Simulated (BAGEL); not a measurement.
# C2H6BN (SMILES CC1BN1) at HF/3-21G (density fitting with qzvpp-jkfit)

Aim: the vertical singlet–triplet gap of C2H6BN at HF/3-21G (density fitting with qzvpp-jkfit), from 2 runs. 

Program for the calculation: BAGEL 1.2.2.

1 further run of the same task is left out (set aside as unsound or not needed).

### 1 The system as given

C2H6BN: 10 atoms, total charge 0, spin state singlet. SMILES: `CC1BN1`. Geometry: relaxed at PBE0-D4/def2-TZVP.

Bond lengths: C1–C2 1.507 Å, C2–B3 1.564 Å, C2–N4 1.468 Å, B3–N4 1.343 Å, C1–H5 1.096 Å, C1–H6 1.094 Å, C1–H7 1.093 Å, C2–H8 1.092 Å, B3–H9 1.184 Å, N4–H10 1.003 Å. Some angles: C1–C2–B3 123.9°, C1–C2–N4 118.5°, B3–C2–N4 52.5°, C2–B3–N4 60.1°, C2–N4–B3 67.4°, C1–C2–H8 113.5°, B3–C2–H8 119.4°, N4–C2–H8 114.5°, C2–C1–H5 112.0°, C2–C1–H6 110.3°.

### 2 A single-point energy at HF/3-21G (density fitting with qzvpp-jkfit)

Input file input.json:

```json
{ "bagel" : [

{
  "title" : "molecule",
  "basis" : "3-21g",
  "df_basis" : "qzvpp-jkfit",
  "angstrom" : "true",
  "geometry" : [
    { "atom" : "C", "xyz" : [   -0.871700,    0.715400,   -0.584800 ] },
    { "atom" : "C", "xyz" : [   -0.193900,   -0.495100,    0.002500 ] },
    { "atom" : "B", "xyz" : [    0.728800,   -0.451600,    1.264200 ] },
    { "atom" : "N", "xyz" : [    1.273100,   -0.527900,    0.038400 ] },
    { "atom" : "H", "xyz" : [   -0.847600,    0.709100,   -1.680400 ] },
    { "atom" : "H", "xyz" : [   -1.921700,    0.746400,   -0.281000 ] },
    { "atom" : "H", "xyz" : [   -0.397800,    1.639500,   -0.244000 ] },
    { "atom" : "H", "xyz" : [   -0.661100,   -1.438800,   -0.287800 ] },
    { "atom" : "H", "xyz" : [    0.968600,   -0.379500,    2.421400 ] },
    { "atom" : "H", "xyz" : [    2.006400,   -0.568700,   -0.645400 ] }
  ]
},
{
  "title" : "hf"
},
{
  "title" : "print",
  "file" : "orbitals.molden",
  "orbitals" : "true"
}

]}
```

The run is started by

```sh
$ BAGEL_NUM_THREADS=1 BAGEL input.json > input.out
```

The program printed:

```text
* using 1 threads per process

  ===============================================================
  ===============================================================

  *** Geometry ***

  { "atom" : "C", "xyz" : [     -1.647274,      1.351910,     -1.105112 ] },
  { "atom" : "C", "xyz" : [     -0.366418,     -0.935603,      0.004724 ] },
  { "atom" : "B", "xyz" : [      1.377232,     -0.853400,      2.388992 ] },
  { "atom" : "N", "xyz" : [      2.405810,     -0.997586,      0.072565 ] },
  { "atom" : "H", "xyz" : [     -1.601732,      1.340005,     -3.175496 ] },
  { "atom" : "H", "xyz" : [     -3.631487,      1.410492,     -0.531013 ] },
  { "atom" : "H", "xyz" : [     -0.751733,      3.098206,     -0.461093 ] },
  { "atom" : "H", "xyz" : [     -1.249298,     -2.718938,     -0.543863 ] },
  { "atom" : "H", "xyz" : [      1.830389,     -0.717151,      4.575783 ] },
  { "atom" : "H", "xyz" : [      3.791546,     -1.074687,     -1.219629 ] },

  Number of auxiliary basis functions:      410

  Since a DF basis is specified, we compute 2- and 3-index integrals:
    o Being stored without compression. Storage requirement is 0.008 GB

  Number of basis functions:       48
  Number of electrons      :       30

    * METHOD: MOLECULE                             0.12

  *** RHF ***

  === Nuclear Repulsion ===
   108.6475929836

      * DIIS with orbital gradients will be used.

  === RHF iteration (3-21g) ===
      0       -157.34035823          0.02373684           0.02
      1       -157.42094813          0.01138929           0.02
      2       -157.44054065          0.00246119           0.02
      3       -157.44171713          0.00051138           0.02
      4       -157.44176742          0.00007030           0.02
      5       -157.44176966          0.00001705           0.02
      6       -157.44176978          0.00000643           0.02
      7       -157.44176979          0.00000242           0.02
      8       -157.44176980          0.00000082           0.02
      9       -157.44176980          0.00000031           0.02
     10       -157.44176980          0.00000015           0.02
     11       -157.44176980          0.00000004           0.02
     12       -157.44176980          0.00000001           0.02
     13       -157.44176980          0.00000000           0.02
    * SCF iteration converged.

    * Permanent dipole moment:
           (   -0.220068,     0.010654,     0.330313) a.u.

    * METHOD: HF                                   0.32

    * METHOD: PRINT                                0.01

  ===============================================================
```

Run time: 0.6 s. Hardware: 1 thread of Arm Neoverse V1, shared host; peak memory 0.082 GiB.

### 3 The triplet

Input file calc.json:

```json
{ "bagel" : [

{
  "title" : "molecule",
  "basis" : "3-21g",
  "df_basis" : "qzvpp-jkfit",
  "angstrom" : true,
  "geometry" : [
    { "atom" : "C", "xyz" : [   -0.871700,    0.715400,   -0.584800 ] },
    { "atom" : "C", "xyz" : [   -0.193900,   -0.495100,    0.002500 ] },
    { "atom" : "B", "xyz" : [    0.728800,   -0.451600,    1.264200 ] },
    { "atom" : "N", "xyz" : [    1.273100,   -0.527900,    0.038400 ] },
    { "atom" : "H", "xyz" : [   -0.847600,    0.709100,   -1.680400 ] },
    { "atom" : "H", "xyz" : [   -1.921700,    0.746400,   -0.281000 ] },
    { "atom" : "H", "xyz" : [   -0.397800,    1.639500,   -0.244000 ] },
    { "atom" : "H", "xyz" : [   -0.661100,   -1.438800,   -0.287800 ] },
    { "atom" : "H", "xyz" : [    0.968600,   -0.379500,    2.421400 ] },
    { "atom" : "H", "xyz" : [    2.006400,   -0.568700,   -0.645400 ] }
  ]
},
{ "title" : "uhf", "nopen" : 2 },
{ "title" : "print", "file" : "orbitals.molden", "orbitals" : true }

]}
```

The run is started by

```sh
$ BAGEL_NUM_THREADS=1 BAGEL calc.json > calc.out
```

The program printed:

```text
* using 1 threads per process

  ===============================================================
  ===============================================================

  *** Geometry ***

  { "atom" : "C", "xyz" : [     -1.647274,      1.351910,     -1.105112 ] },
  { "atom" : "C", "xyz" : [     -0.366418,     -0.935603,      0.004724 ] },
  { "atom" : "B", "xyz" : [      1.377232,     -0.853400,      2.388992 ] },
  { "atom" : "N", "xyz" : [      2.405810,     -0.997586,      0.072565 ] },
  { "atom" : "H", "xyz" : [     -1.601732,      1.340005,     -3.175496 ] },
  { "atom" : "H", "xyz" : [     -3.631487,      1.410492,     -0.531013 ] },
  { "atom" : "H", "xyz" : [     -0.751733,      3.098206,     -0.461093 ] },
  { "atom" : "H", "xyz" : [     -1.249298,     -2.718938,     -0.543863 ] },
  { "atom" : "H", "xyz" : [      1.830389,     -0.717151,      4.575783 ] },
  { "atom" : "H", "xyz" : [      3.791546,     -1.074687,     -1.219629 ] },

  Number of auxiliary basis functions:      410

  Since a DF basis is specified, we compute 2- and 3-index integrals:
    o Being stored without compression. Storage requirement is 0.008 GB

  Number of basis functions:       48
  Number of electrons      :       30

    * METHOD: MOLECULE                             0.12

  *** Open-shell HF ***

  === Nuclear Repulsion ===
   108.6475929836

      * DIIS with orbital gradients will be used.

  === UHF iteration (3-21g) ===
      0       -157.09705557          0.04761916           0.03
      1       -157.19695796          0.02184872           0.03
      2       -157.21562712          0.01267820           0.03
      3       -157.22252557          0.00216984           0.03
      4       -157.22388828          0.00075852           0.03
      5       -157.22414029          0.00040022           0.04
      6       -157.22427821          0.00022011           0.03
      7       -157.22432498          0.00017229           0.03
      8       -157.22436668          0.00013429           0.03
      9       -157.22439046          0.00011559           0.03
     10       -157.22442669          0.00007387           0.03
     11       -157.22444153          0.00003571           0.04
     12       -157.22444435          0.00002060           0.04
     13       -157.22444474          0.00001005           0.03
     14       -157.22444492          0.00000503           0.03
     15       -157.22444495          0.00000238           0.03
     16       -157.22444495          0.00000118           0.03
     17       -157.22444495          0.00000071           0.03
     18       -157.22444496          0.00000041           0.03
     19       -157.22444496          0.00000017           0.03
     20       -157.22444496          0.00000011           0.03
     21       -157.22444496          0.00000007           0.03
     22       -157.22444496          0.00000004           0.03
     23       -157.22444496          0.00000002           0.03
     24       -157.22444496          0.00000002           0.03
     25       -157.22444496          0.00000001           0.03
     26       -157.22444496          0.00000001           0.03
    * SCF iteration converged.

    * S^2 (UHF) is 2.0198

    * Permanent dipole moment:
           (    0.577886,    -0.106499,     1.318617) a.u.

    * METHOD: UHF                                  1.02

    * METHOD: PRINT                                0.01

  ===============================================================
```

It took 1.3 s on 1 thread of Arm Neoverse V1, shared host; peak memory 0.082 GiB.

### 4 Outcome

At HF/3-21G (density fitting with qzvpp-jkfit):

```
                                        quantity          value
                           singlet: total energy  -157.44177 Eh
                          singlet: dipole moment         1.01 D
                            singlet: HOMO energy      -10.49 eV
                            singlet: LUMO energy        4.67 eV
                          singlet: HOMO–LUMO gap       15.16 eV
                           triplet: total energy  -157.22444 Eh
                          triplet: dipole moment         3.67 D
                                   triplet: ⟨S²⟩          2.020
vertical energy of the triplet above the singlet       5.914 eV
```

In words: At this shape the triplet lies 5.91 eV (136 kcal/mol) above the singlet.
